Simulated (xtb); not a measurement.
**GFN1-xTB run of CH4B2F2 (SMILES BCB(F)F)**

Aim: the vertical ionisation energy of CH4B2F2 at GFN1-xTB, from 2 runs. 

The results are computed with xtb 6.7.1.

16 further runs of the same task are left out: 16 set aside as unsound or not needed.

## Step 1: The molecule

CH4B2F2: 9 atoms, total charge 0, spin state singlet. As SMILES, `BCB(F)F`. The shape is that of a GFN2-xTB optimisation.

Bond lengths: B1–C2 1.574 Å, C2–B3 1.572 Å, B3–F4 1.319 Å, B3–F5 1.319 Å, B1–H6 1.166 Å, B1–H7 1.167 Å, C2–H8 1.088 Å, C2–H9 1.089 Å. Some angles: B1–C2–B3 107.0°, C2–B3–F4 123.2°, C2–B3–F5 123.1°, F4–B3–F5 113.6°, B1–C2–H8 111.5°, B1–C2–H9 111.1°, B3–C2–H8 108.8°, B3–C2–H9 108.5°, C2–B1–H6 119.8°, C2–B1–H7 119.9°.

## Step 2: Energy and gradient at GFN1-xTB

Contents of geom.xyz:

```xyz
9

B     -0.80329000     0.96375000    -0.42461000
C     -0.45125000    -0.40253000     0.27235000
B      1.10836000    -0.57885000     0.17675000
F      1.70557000    -1.19944000    -0.82231000
F      1.94520000    -0.09092000     1.07150000
H     -0.77998000     1.95237000     0.19410000
H     -1.06004000     0.98744000    -1.56327000
H     -0.93050000    -1.24153000    -0.22802000
H     -0.73407000    -0.39030000     1.32351000
```

The run is started by

```sh
$ xtb geom.xyz --grad --gfn 1 --parallel 1 | tee out.txt
```

Output:

```text
* xtb version 6.7.1
[...]
          :  # basis functions                  28          :
[...]
          :  # electrons                        28          :
[...]
          :  Hamiltonian                  GFN1-xTB          :
[...]
          :  net charge                          0          :
          :  unpaired electrons                  0          :
[...]
   *** convergence criteria satisfied after 10 iterations ***
[...]
         ::                     SUMMARY                     ::
         :::::::::::::::::::::::::::::::::::::::::::::::::::::
         :: total energy             -17.426787482410 Eh    ::
         :: gradient norm              0.025401574494 Eh/a0 ::
         :: HOMO-LUMO gap              4.632559153077 eV    ::
         ::.................................................::
         :: SCC energy               -17.553560036732 Eh    ::
         :: -> electrostatic           0.038904751417 Eh    ::
         :: repulsion energy           0.128884058295 Eh    ::
         :: dispersion energy         -0.002111503973 Eh    ::
         :: halogen bond corr.         0.000000000000 Eh    ::
         :: add. restraining           0.000000000000 Eh    ::
         :: total charge              -0.000000000000 e     ::
         :::::::::::::::::::::::::::::::::::::::::::::::::::::
[...]
        14        2.0000           -0.4675132             -12.7217 (HOMO)
        15                         -0.2972698              -8.0891 (LUMO)
[...]
     #   Z sym  total        # sym  WBO       # sym  WBO       # sym  WBO
 ---------------------------------------------------------------------------
     1   5 B    3.123 --     2 C    1.035     6 H    0.973     7 H    0.973
     2   6 C    3.977 --     1 B    1.035     3 B    0.963     8 H    0.957
                             9 H    0.954
     3   5 B    3.154 --     5 F    1.037     4 F    1.037     2 C    0.963
     4   9 F    1.141 --     3 B    1.037
     5   9 F    1.141 --     3 B    1.037
     6   1 H    0.998 --     1 B    0.973
     7   1 H    0.999 --     1 B    0.973
     8   1 H    1.003 --     2 C    0.957
     9   1 H    1.003 --     2 C    0.954
 ---------------------------------------------------------------------------
[...]
          | TOTAL ENERGY              -17.426787482410 Eh   |
          | GRADIENT NORM               0.025401574494 Eh/α |
          | HOMO-LUMO GAP               4.632559153077 eV   |
           -------------------------------------------------
[...]
```

Standard error:

```text
normal termination of xtb
```

Run time: 0.021 s. Hardware: 1 thread of Intel Xeon 6975P-C (Granite Rapids), shared host.

## Step 3: The doublet cation, same level

Contents of mol.xyz:

```xyz
9

B     -0.80329000     0.96375000    -0.42461000
C     -0.45125000    -0.40253000     0.27235000
B      1.10836000    -0.57885000     0.17675000
F      1.70557000    -1.19944000    -0.82231000
F      1.94520000    -0.09092000     1.07150000
H     -0.77998000     1.95237000     0.19410000
H     -1.06004000     0.98744000    -1.56327000
H     -0.93050000    -1.24153000    -0.22802000
H     -0.73407000    -0.39030000     1.32351000
```

The run is started by

```sh
$ xtb mol.xyz --grad --json --gfn 1 -c 1 -u 1 | tee xtb.out
```

Output:

```text
* xtb version 6.7.1
[...]
          :  # basis functions                  28          :
[...]
          :  # electrons                        27          :
[...]
          :  Hamiltonian                  GFN1-xTB          :
[...]
          :  net charge                          1          :
          :  unpaired electrons                  1          :
[...]
   *** convergence criteria satisfied after 17 iterations ***
[...]
         ::                     SUMMARY                     ::
         :::::::::::::::::::::::::::::::::::::::::::::::::::::
         :: total energy             -16.832683188234 Eh    ::
         :: gradient norm              0.064336315174 Eh/a0 ::
         :: HOMO-LUMO gap              4.507708235342 eV    ::
         ::.................................................::
         :: SCC energy               -16.959455742556 Eh    ::
         :: -> electrostatic           0.158084461915 Eh    ::
         :: repulsion energy           0.128884058295 Eh    ::
         :: dispersion energy         -0.002111503973 Eh    ::
         :: halogen bond corr.         0.000000000000 Eh    ::
         :: add. restraining           0.000000000000 Eh    ::
         :: total charge               1.000000000061 e     ::
         :::::::::::::::::::::::::::::::::::::::::::::::::::::
[...]
        14        1.3676           -0.7177726             -19.5316 (HOMO)
        15                         -0.5521174             -15.0239 (LUMO)
[...]
     #   Z sym  total        # sym  WBO       # sym  WBO       # sym  WBO
 ---------------------------------------------------------------------------
     1   5 B    2.802 --     2 C    1.052     6 H    0.790     7 H    0.777
     2   6 C    3.729 --     1 B    1.052     9 H    0.886     8 H    0.885
                             3 B    0.823
     3   5 B    3.117 --     4 F    1.094     5 F    1.092     2 C    0.823
     4   9 F    1.205 --     3 B    1.094
     5   9 F    1.209 --     3 B    1.092
     6   1 H    0.844 --     1 B    0.790
     7   1 H    0.844 --     1 B    0.777
     8   1 H    0.949 --     2 C    0.885
     9   1 H    0.952 --     2 C    0.886
 ---------------------------------------------------------------------------
[...]
          | TOTAL ENERGY              -16.832683188234 Eh   |
          | GRADIENT NORM               0.064336315174 Eh/α |
          | HOMO-LUMO GAP               4.507708235342 eV   |
           -------------------------------------------------
[...]
```

Standard error:

```text
normal termination of xtb
```

Wall time 0.021 s (1 thread of Intel Xeon 6975P-C (Granite Rapids), shared host).

## Step 4: Results

Level: GFN1-xTB.

```
                                          quantity         value
                     singlet CH4B2F2: total energy  -17.42679 Eh
                    singlet CH4B2F2: dipole moment        1.86 D
                      singlet CH4B2F2: HOMO energy     -12.72 eV
                      singlet CH4B2F2: LUMO energy      -8.09 eV
                    singlet CH4B2F2: HOMO–LUMO gap       4.63 eV
                singlet CH4B2F2: dispersion energy  -5.54 kJ/mol
         singlet CH4B2F2: largest force on an atom    0.652 eV/Å
                      doublet cation: total energy  -16.83268 Eh
       doublet cation: HOMO energy (partly filled)     -19.53 eV
                       doublet cation: LUMO energy     -15.02 eV
                 doublet cation: dispersion energy  -5.54 kJ/mol
          doublet cation: largest force on an atom    1.961 eV/Å
vertical ionisation energy (to the doublet cation)     16.166 eV
```

What this shows: Removing an electron at fixed nuclei costs 16.17 eV (1560 kJ/mol). The largest force (singlet CH4B2F2) is 0.65 eV/Å: the shape isn't a stationary point for this species at this level. No empirical shift is applied, and without it xTB methods put this difference several eV too high. Mulliken charges (doublet cation) run from -0.20 on F4 to +0.67 on B3.
